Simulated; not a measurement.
# BW2: the cost of one run

Method: DFT PBE, scalar-relativistic, plane waves, PAW.


## (1) The starting structure

The structure is tetragonal, space group P4_2/nmc (No. 137). Conventional cell: a = 2.986 Å, b = 2.986 Å, c = 8.610 Å, α = 90.00°, β = 90.00°, γ = 90.00°. B (site symmetry -4m2) has 4 W at 1.84 Å as nearest neighbours. W (site symmetry 2mm) has 2 B at 1.84 Å as nearest neighbours.

As a file:

```xyz
6
Lattice="2.9858 0.0000 0.0000 0.0000 2.9858 0.0000 0.0000 0.0000 8.6103" Properties=species:S:1:pos:R:3 pbc="T T T"
B     0.0000    0.0000    0.0000
B     1.4929    1.4929    4.3051
W     0.0000    1.4929    1.0763
W     0.0000    1.4929    5.3814
W     1.4929    0.0000    3.2289
W     1.4929    0.0000    7.5340
```

This is candidate A: ZnCl2 type (P4_2/nmc, No. 137).

(A quick probe on a coarse mesh, which set the mesh and smearing, is not shown.)

## (3) Coarse relaxation (candidate A)

Input file input.yaml:

```yaml
crystal:
  lattice:
    - [2.9857620766, 0.0, 0.0]
    - [0.0, 2.9857620766, 0.0]
    - [0.0, 0.0, 8.6102922586]
  atoms:
    - { symbol: B, position: [0.0, 0.0, 0.0] }
    - { symbol: B, position: [0.5, 0.5, 0.5] }
    - { symbol: W, position: [0.0, 0.5, 0.125] }
    - { symbol: W, position: [0.0, 0.5, 0.625] }
    - { symbol: W, position: [0.5, 0.0, 0.375] }
    - { symbol: W, position: [0.5, 0.0, 0.875] }
basis:
  ecutwfc: 420
kpoints:
  mp_grid: { grid: [6, 6, 2] }
hamiltonian:
  xc: pbe
scf:
  occupations: { method: gaussian, width: 0.1 }
  lower_state_search: "off"
output:
  forces: true
  stress: true
  eigenvalues: true
relax:
  adjacent_minimum: "off"
  f_tol: 0.04
  max_steps: 70
  cell: { stress_tol: 0.4 }
```

The run is started by

```
$ dft run input.yaml --threads 1 --pin off --max-ram 2560MiB --backend cpu --events-out ev --progress --plain --runs-dir out
```

Q: Estimate wall time and peak memory on 1 thread of Intel Xeon Platinum 8259CL at 2.50GHz (Skylake/Cascade Lake), shared host.

About 29 s, with a peak of 0.45 GiB.
